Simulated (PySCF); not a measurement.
# C2H9BNP: core binding energies at several levels of theory, part 2 of 4

PySCF 2.14.0. Atoms count from 0. The steps go on from the part before.

### Step 5. Core-electron binding energies: PBE0, X2C

The job: settings as JSON, then the geometry in Å.

```
{"job": {"kind": "xps", "xc": "PBE0"}, "charge": 0, "multiplicity": 1}
C      2.180941     0.672124    -0.067321
N      0.800855     0.320366     0.117957
C      0.485665    -0.731505     0.771797
B     -1.050653    -1.098065     0.965614
P     -1.886763     0.389795     0.020981
H      2.884916    -0.039369     0.409155
H      2.414615     0.725222    -1.144088
H      2.371777     1.678503     0.341733
H      1.291227    -1.374572     1.195503
H     -1.471239    -1.039853     2.113125
H     -1.431211    -2.109105     0.391034
H     -1.628188     0.537248    -1.357929
H     -1.662818     1.697812     0.499640
H     -3.306317     0.356206     0.014978
```

Level: delta-SCF UKS PBE0, pcX-2 on the ionised atom, pcseg-1 elsewhere, spin-free X2C.

The program printed:

```text
ground state, core basis on atom 0 (C), 150 functions
  cycle   1  E = -502.94604756  |g| = 3.54e-01
  cycle   2  E = -502.94740217  |g| = 3.63e-01
  cycle   3  E = -502.98925943  |g| = 6.20e-02
  cycle   4  E = -502.98976400  |g| = 4.15e-02
  cycle   5  E = -502.99015014  |g| = 8.94e-03
  cycle   6  E = -502.99017077  |g| = 2.02e-03
  cycle   7  E = -502.99017150  |g| = 3.14e-04
  E(ground) = -502.99053892 Eh
hole in C 1s of atom 0
  cycle   1  E = -491.75815426  |g| = 1.51e+00
  cycle   2  E = -491.25538196  |g| = 1.70e+00
  cycle   3  E = -492.25524957  |g| = 3.47e-01
  cycle   4  E = -492.28160072  |g| = 2.48e-01
  cycle   5  E = -492.30995715  |g| = 3.95e-02
  cycle   6  E = -492.31053460  |g| = 1.51e-02
  cycle   7  E = -492.31066663  |g| = 2.48e-03
  cycle   8  E = -492.31067258  |g| = 1.30e-03
  cycle   9  E = -492.31067420  |g| = 5.73e-04
  cycle  10  E = -492.31067465  |g| = 1.28e-04
  E(ion) = -492.31107607 Eh   <S^2> = 0.7644   hole on atom = 1.000   binding energy = 290.603 eV
ground state, core basis on atom 1 (N), 150 functions
  cycle   1  E = -503.00133538  |g| = 7.39e-02
  cycle   2  E = -503.00121332  |g| = 3.10e-02
  cycle   3  E = -503.00107251  |g| = 4.03e-02
  cycle   4  E = -503.00140602  |g| = 4.85e-03
  cycle   5  E = -503.00141275  |g| = 2.42e-04
  E(ground) = -503.00187054 Eh
hole in N 1s of atom 1
  cycle   1  E = -487.45291219  |g| = 1.88e+00
  cycle   2  E = -486.63928496  |g| = 2.15e+00
  cycle   3  E = -488.10135190  |g| = 3.87e-01
  cycle   4  E = -488.15735805  |g| = 1.53e-01
  cycle   5  E = -488.17192521  |g| = 4.36e-02
  cycle   6  E = -488.17282517  |g| = 8.57e-03
  cycle   7  E = -488.17287085  |g| = 4.10e-03
  cycle   8  E = -488.17288680  |g| = 1.41e-03
  cycle   9  E = -488.17289053  |g| = 8.01e-04
  cycle  10  E = -488.17289097  |g| = 2.68e-04
  E(ion) = -488.17340245 Eh   <S^2> = 0.7695   hole on atom = 1.000   binding energy = 403.503 eV
ground state, core basis on atom 2 (C), 150 functions
  cycle   1  E = -502.99145894  |g| = 6.32e-02
  cycle   2  E = -502.99101469  |g| = 5.22e-02
  cycle   3  E = -502.99130569  |g| = 3.76e-02
  cycle   4  E = -502.99162306  |g| = 3.13e-03
  cycle   5  E = -502.99162485  |g| = 2.71e-04
  E(ground) = -502.99205428 Eh
hole in C 1s of atom 2
  cycle   1  E = -491.75986561  |g| = 1.51e+00
  cycle   2  E = -490.96338505  |g| = 1.89e+00
  cycle   3  E = -492.23855888  |g| = 4.37e-01
  cycle   4  E = -492.28947104  |g| = 2.86e-01
  cycle   5  E = -492.32602673  |g| = 6.82e-02
  cycle   6  E = -492.32835645  |g| = 2.01e-02
  cycle   7  E = -492.32861317  |g| = 6.18e-03
  cycle   8  E = -492.32874608  |g| = 3.89e-03
  cycle   9  E = -492.32884010  |g| = 2.13e-03
  cycle  10  E = -492.32885656  |g| = 8.68e-04
  cycle  11  E = -492.32885657  |g| = 2.34e-04
  E(ion) = -492.32929170 Eh   <S^2> = 0.8042   hole on atom = 1.000   binding energy = 290.149 eV
ground state, core basis on atom 3 (B), 150 functions
  cycle   1  E = -502.98340486  |g| = 4.55e-02
  cycle   2  E = -502.98339750  |g| = 1.38e-02
  cycle   3  E = -502.98337383  |g| = 1.73e-02
  cycle   4  E = -502.98344190  |g| = 3.93e-03
  cycle   5  E = -502.98344506  |g| = 2.35e-04
  E(ground) = -502.98369867 Eh
hole in B 1s of atom 3
  cycle   1  E = -495.44562464  |g| = 1.19e+00
  cycle   2  E = -495.07543763  |g| = 1.32e+00
  cycle   3  E = -495.82288503  |g| = 3.35e-01
  cycle   4  E = -495.84465181  |g| = 2.77e-01
  cycle   5  E = -495.87915582  |g| = 2.65e-02
  cycle   6  E = -495.87950383  |g| = 6.71e-03
  cycle   7  E = -495.87953158  |g| = 1.92e-03
  cycle   8  E = -495.87953605  |g| = 8.39e-04
  cycle   9  E = -495.87953774  |g| = 3.83e-04
  E(ion) = -495.87977046 Eh   <S^2> = 0.7643   hole on atom = 1.000   binding energy = 193.308 eV
ground state, core basis on atom 4 (P), 161 functions
  cycle   1  E = -503.08653922  |g| = 2.42e-01
  cycle   2  E = -503.08662228  |g| = 2.70e-02
  cycle   3  E = -503.08664167  |g| = 1.64e-02
  cycle   4  E = -503.08667994  |g| = 4.11e-03
  cycle   5  E = -503.08668483  |g| = 1.38e-03
  cycle   6  E = -503.08668370  |g| = 1.33e-04
  E(ground) = -503.08700739 Eh
hole in P 1s of atom 4
  cycle   1  E = -422.97737141  |g| = 4.76e+00
  cycle   2  E = -422.84769280  |g| = 2.23e+00
  cycle   3  E = -423.60786954  |g| = 9.32e-01
  cycle   4  E = -424.04845664  |g| = 3.59e-01
  cycle   5  E = -424.07579486  |g| = 2.71e-01
  cycle   6  E = -424.11032651  |g| = 2.19e-02
  cycle   7  E = -424.11053320  |g| = 1.15e-02
  cycle   8  E = -424.11060801  |g| = 2.17e-03
  cycle   9  E = -424.11061097  |g| = 6.51e-04
  cycle  10  E = -424.11061163  |g| = 2.64e-04
  E(ion) = -424.11087781 Eh   <S^2> = 0.7518   hole on atom = 1.000   binding energy = 2149.050 eV
hole in P 2p of atom 4
  cycle   1  E = -497.65267934  |g| = 1.37e+00
  cycle   2  E = -497.45273460  |g| = 1.21e+00
  cycle   3  E = -497.97295951  |g| = 2.96e-01
  cycle   4  E = -498.01642187  |g| = 1.51e-01
  cycle   5  E = -498.02359238  |g| = 8.33e-02
  cycle   6  E = -498.02689782  |g| = 1.51e-02
  cycle   7  E = -498.02701963  |g| = 2.57e-03
  cycle   8  E = -498.02702404  |g| = 9.14e-04
  cycle   9  E = -498.02702395  |g| = 3.25e-04
  E(ion) = -498.02727679 Eh   <S^2> = 0.7526   hole on atom = 1.002   binding energy = 137.682 eV
  2p3/2 = 137.449 eV   2p1/2 = 138.332 eV
```

Run time: 48 s. Hardware: 1 thread of Arm Neoverse V1, shared host; peak memory 0.68 GiB.

The holes in one table. −ε is the ground-state orbital energy:

| hole | stands for | environment | ΔSCF (eV; 2p as the shell's mean) | −ε (eV) | ⟨S²⟩ |
| --- | --- | --- | --- | --- | --- |
| C1s on C0 | C0 | methyl carbon bonded to N | 290.60 | 278.7 | 0.764 |
| N1s on N1 | N1 | imine nitrogen | 403.50 | 391.2 | 0.769 |
| C1s on C2 | C2 | C=N carbon | 290.15 | 278.6 | 0.804 |
| B1s on B3 | B3 | boron bonded to C, P, 2 H | 193.31 | 183.0 | 0.764 |
| P1s on P4 | P4 | phosphorus bonded to B, 3 H | 2149.05 | 2107.7 | 0.752 |
| P2p on P4 | P4 | phosphorus bonded to B, 3 H | 137.74 | 130.2 | 0.753 |

With the spin-orbit splitting: P4 2p3/2 137.45, 2p1/2 138.33 eV. The table gives each 2p level as the mean over the whole 2p shell (two parts 2p3/2, one part 2p1/2), which differs a little from the single hole in the log.

### Step 6. X-ray photoelectron lines: PBE, X2C

Settings changed since step 5:

```diff
@@ -1,2 +1,2 @@
-{"job": {"kind": "xps", "xc": "PBE0"}, "charge": 0, "multiplicity": 1}
+{"job": {"kind": "xps", "xc": "PBE"}, "charge": 0, "multiplicity": 1}
 C      2.180941     0.672124    -0.067321
```

Level: delta-SCF UKS PBE, pcX-2 on the ionised atom, pcseg-1 elsewhere, spin-free X2C.

The program printed:

```text
ground state, core basis on atom 0 (C), 150 functions
  cycle   1  E = -502.85880586  |g| = 4.84e-01
  cycle   2  E = -502.75654158  |g| = 7.31e-01
  cycle   3  E = -502.93817397  |g| = 1.05e-01
  cycle   4  E = -502.93971994  |g| = 7.47e-02
  cycle   5  E = -502.94081074  |g| = 3.06e-02
  cycle   6  E = -502.94104711  |g| = 4.94e-03
  cycle   7  E = -502.94105468  |g| = 8.92e-04
  cycle   8  E = -502.94105344  |g| = 3.77e-04
  E(ground) = -502.94157412 Eh
hole in C 1s of atom 0
  cycle   1  E = -491.72029903  |g| = 1.52e+00
  cycle   2  E = -490.09423539  |g| = 2.35e+00
  cycle   3  E = -492.05311420  |g| = 6.51e-01
  cycle   4  E = -492.08742172  |g| = 6.32e-01
  cycle   5  E = -492.27059266  |g| = 9.93e-02
  cycle   6  E = -492.27430839  |g| = 4.55e-02
  cycle   7  E = -492.27559385  |g| = 8.08e-03
  cycle   8  E = -492.27562496  |g| = 3.92e-03
  cycle   9  E = -492.27563394  |g| = 5.06e-04
  cycle  10  E = -492.27563560  |g| = 2.21e-04
  E(ion) = -492.27619439 Eh   <S^2> = 0.7615   hole on atom = 1.000   binding energy = 290.220 eV
ground state, core basis on atom 1 (N), 150 functions
  cycle   1  E = -502.95173024  |g| = 9.27e-02
  cycle   2  E = -502.95094136  |g| = 6.48e-02
  cycle   3  E = -502.94972581  |g| = 9.78e-02
  cycle   4  E = -502.95182412  |g| = 1.09e-02
  cycle   5  E = -502.95185596  |g| = 6.56e-04
  cycle   6  E = -502.95185623  |g| = 1.57e-04
  E(ground) = -502.95248313 Eh
hole in N 1s of atom 1
  cycle   1  E = -487.41460365  |g| = 1.89e+00
  cycle   2  E = -485.51785073  |g| = 2.66e+00
  cycle   3  E = -487.93883032  |g| = 5.73e-01
  cycle   4  E = -487.93894011  |g| = 5.45e-01
  cycle   5  E = -488.12723064  |g| = 1.20e-01
  cycle   6  E = -488.13290951  |g| = 6.18e-02
  cycle   7  E = -488.13479161  |g| = 1.31e-02
  cycle   8  E = -488.13492425  |g| = 3.18e-03
  cycle   9  E = -488.13492795  |g| = 8.02e-04
  cycle  10  E = -488.13492891  |g| = 2.60e-04
  E(ion) = -488.13561019 Eh   <S^2> = 0.7646   hole on atom = 1.000   binding energy = 403.188 eV
ground state, core basis on atom 2 (C), 150 functions
  cycle   1  E = -502.94194199  |g| = 7.81e-02
  cycle   2  E = -502.94027048  |g| = 9.02e-02
  cycle   3  E = -502.94093432  |g| = 7.26e-02
  cycle   4  E = -502.94214666  |g| = 1.08e-02
  cycle   5  E = -502.94217829  |g| = 7.42e-04
  cycle   6  E = -502.94217827  |g| = 2.56e-04
  E(ground) = -502.94277463 Eh
hole in C 1s of atom 2
  cycle   1  E = -491.72561663  |g| = 1.52e+00
  cycle   2  E = -490.06283582  |g| = 2.36e+00
  cycle   3  E = -492.16222152  |g| = 5.12e-01
  cycle   4  E = -492.21621724  |g| = 3.85e-01
  cycle   5  E = -492.26770905  |g| = 2.31e-01
  cycle   6  E = -492.29536688  |g| = 5.20e-02
  cycle   7  E = -492.29656695  |g| = 8.86e-03
  cycle   8  E = -492.29661090  |g| = 3.17e-03
  cycle   9  E = -492.29662383  |g| = 1.19e-03
  cycle  10  E = -492.29662547  |g| = 7.43e-04
  cycle  11  E = -492.29662679  |g| = 1.92e-04
  E(ion) = -492.29722239 Eh   <S^2> = 0.7761   hole on atom = 1.000   binding energy = 289.680 eV
ground state, core basis on atom 3 (B), 150 functions
  cycle   1  E = -502.93416435  |g| = 5.61e-02
  cycle   2  E = -502.93407146  |g| = 2.32e-02
  cycle   3  E = -502.93370633  |g| = 4.57e-02
  cycle   4  E = -502.93419055  |g| = 8.31e-03
  cycle   5  E = -502.93421058  |g| = 5.34e-04
  cycle   6  E = -502.93420811  |g| = 1.63e-04
  E(ground) = -502.93456977 Eh
hole in B 1s of atom 3
  cycle   1  E = -495.40401929  |g| = 1.19e+00
  cycle   2  E = -494.15911139  |g| = 1.88e+00
  cycle   3  E = -495.66564669  |g| = 5.93e-01
  cycle   4  E = -495.68070167  |g| = 5.78e-01
  cycle   5  E = -495.83821477  |g| = 8.01e-02
  cycle   6  E = -495.84097711  |g| = 3.28e-02
  cycle   7  E = -495.84155270  |g| = 6.01e-03
  cycle   8  E = -495.84157492  |g| = 1.83e-03
  cycle   9  E = -495.84157590  |g| = 7.08e-04
  cycle  10  E = -495.84157690  |g| = 1.70e-04
  E(ion) = -495.84190916 Eh   <S^2> = 0.7625   hole on atom = 1.000   binding energy = 193.001 eV
ground state, core basis on atom 4 (P), 161 functions
  cycle   1  E = -503.03826961  |g| = 3.10e-01
  cycle   2  E = -503.03831919  |g| = 4.52e-02
  cycle   3  E = -503.03827043  |g| = 3.61e-02
  cycle   4  E = -503.03849522  |g| = 7.90e-03
  cycle   5  E = -503.03851141  |g| = 2.67e-03
  cycle   6  E = -503.03851342  |g| = 7.26e-04
  cycle   7  E = -503.03851603  |g| = 2.19e-04
  E(ground) = -503.03895615 Eh
hole in P 1s of atom 4
  cycle   1  E = -422.96874328  |g| = 4.79e+00
  cycle   2  E = -419.19384207  |g| = 3.28e+00
  cycle   3  E = -408.18296709  |g| = 3.45e+00
  cycle   4  E = -423.95769583  |g| = 5.27e-01
  cycle   5  E = -423.84690053  |g| = 6.50e-01
  cycle   6  E = -424.08035393  |g| = 2.35e-01
  cycle   7  E = -424.10567220  |g| = 1.20e-01
  cycle   8  E = -424.11119830  |g| = 4.01e-02
  cycle   9  E = -424.11226134  |g| = 1.05e-02
  cycle  10  E = -424.11232818  |g| = 2.53e-03
  cycle  11  E = -424.11233235  |g| = 9.49e-04
  cycle  12  E = -424.11233241  |g| = 2.87e-04
  E(ion) = -424.11270327 Eh   <S^2> = 0.7514   hole on atom = 1.000   binding energy = 2147.693 eV
hole in P 2p of atom 4
  cycle   1  E = -497.61754646  |g| = 1.38e+00
  cycle   2  E = -494.36212349  |g| = 2.46e+00
  cycle   3  E = -497.47820885  |g| = 9.32e-01
  cycle   4  E = -497.87860662  |g| = 4.84e-01
  cycle   5  E = -497.92982267  |g| = 3.51e-01
  cycle   6  E = -497.99066869  |g| = 9.97e-02
  cycle   7  E = -497.99612015  |g| = 2.02e-02
  cycle   8  E = -497.99633579  |g| = 7.32e-03
  cycle   9  E = -497.99636129  |g| = 2.49e-03
  cycle  10  E = -497.99636480  |g| = 4.12e-04
  E(ion) = -497.99671715 Eh   <S^2> = 0.7516   hole on atom = 1.002   binding energy = 137.206 eV
  2p3/2 = 136.979 eV   2p1/2 = 137.871 eV
```

Wall time 27 s (1 thread of Arm Neoverse V1, shared host); peak memory 0.57 GiB.

The holes in one table. −ε is the ground-state orbital energy:

| hole | stands for | environment | ΔSCF (eV; 2p as the shell's mean) | −ε (eV) | ⟨S²⟩ |
| --- | --- | --- | --- | --- | --- |
| C1s on C0 | C0 | methyl carbon bonded to N | 290.22 | 269.4 | 0.762 |
| N1s on N1 | N1 | imine nitrogen | 403.19 | 380.4 | 0.765 |
| C1s on C2 | C2 | C=N carbon | 289.68 | 269.3 | 0.776 |
| B1s on B3 | B3 | boron bonded to C, P, 2 H | 193.00 | 175.5 | 0.763 |
| P1s on P4 | P4 | phosphorus bonded to B, 3 H | 2147.69 | 2082.7 | 0.751 |
| P2p on P4 | P4 | phosphorus bonded to B, 3 H | 137.28 | 124.0 | 0.752 |

With the spin-orbit splitting: P4 2p3/2 136.98, 2p1/2 137.87 eV. The table gives each 2p level as the mean over the whole 2p shell (two parts 2p3/2, one part 2p1/2), which differs a little from the single hole in the log.

(Part 2 of 4 ends here.)
